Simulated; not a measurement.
# Rb2NaAlF6: the cost of one run

Program: an electronic-structure code. Level of theory: DFT PBE, scalar-relativistic, plane waves, PAW. These are calculated values, not measurements.

### 1 The starting structure

It takes space group Fm-3m (No. 225, cubic). Conventional cell: a = 8.449 Å, b = 8.449 Å, c = 8.449 Å, α = 90.00°, β = 90.00°, γ = 90.00°. Rb (site symmetry -43m) has 12 F at 3.00 Å as nearest neighbours. Around Na (site symmetry m-3m) lie 6 F at 2.38 Å. Around Al (site symmetry m-3m) lie 6 F at 1.85 Å. Around F (site symmetry 4mm) lie 1 Al at 1.85 Å and 1 Na at 2.38 Å.

Structure file:

```cif
data_structure
_symmetry_space_group_name_H-M 'Fm-3m'
_symmetry_Int_Tables_number 225
_cell_length_a 8.4493
_cell_length_b 8.4493
_cell_length_c 8.4493
_cell_angle_alpha 90.000
_cell_angle_beta 90.000
_cell_angle_gamma 90.000
_cell_volume 603.20
loop_
_atom_site_label
_atom_site_type_symbol
_atom_site_symmetry_multiplicity
_atom_site_Wyckoff_symbol
_atom_site_fract_x
_atom_site_fract_y
_atom_site_fract_z
_atom_site_occupancy
Rb1 Rb 8 c 0.25000 0.25000 0.75000 1
Na1 Na 4 b 0.50000 0.00000 0.00000 1
Al1 Al 4 a 0.00000 0.00000 0.00000 1
F1 F 24 e 0.21890 0.00000 0.00000 1
```

The structure comes from the Materials Project (structure only).

### 2 Ground state at the listed geometry

Contents of input.yaml:

```yaml
crystal:
  lattice:
    - [0.0, 4.224639, 4.224639]
    - [4.224639, 0.0, 4.224639]
    - [4.224639, 4.224639, 0.0]
  atoms:
    - { symbol: Rb, position: [0.75, 0.75, 0.75] }
    - { symbol: Rb, position: [0.25, 0.25, 0.25] }
    - { symbol: Na, position: [0.5, 0.5, 0.5] }
    - { symbol: Al, position: [0.0, 0.0, 0.0] }
    - { symbol: F, position: [0.781097, 0.218903, 0.218903] }
    - { symbol: F, position: [0.218903, 0.218903, 0.781097] }
    - { symbol: F, position: [0.218903, 0.781097, 0.781097] }
    - { symbol: F, position: [0.218903, 0.781097, 0.218903] }
    - { symbol: F, position: [0.781097, 0.218903, 0.781097] }
    - { symbol: F, position: [0.781097, 0.781097, 0.218903] }
basis:
  ecutwfc: 500
  fft_grid_basis: typed
kpoints:
  mp_grid: { grid: [6, 6, 6] }
hamiltonian:
  xc: pbe
  pseudopotentials: { kind: paw }
scf:
  occupations: { method: gaussian, width: 0.05 }
output:
  forces: true
  stress: true
  eigenvalues: true
  bader: true
  write_density: true
  volumetric_format: npy
  elf: true
```

The run is started by

```sh
dft run input.yaml --threads 2 --pin off --max-ram 4096MiB --backend cpu --events-out ev --progress --plain --runs-dir out
```

Q: Estimate wall time and peak memory on 2 threads of Arm Neoverse N1, shared host.

About 46 s, with a peak of 0.5 GiB.
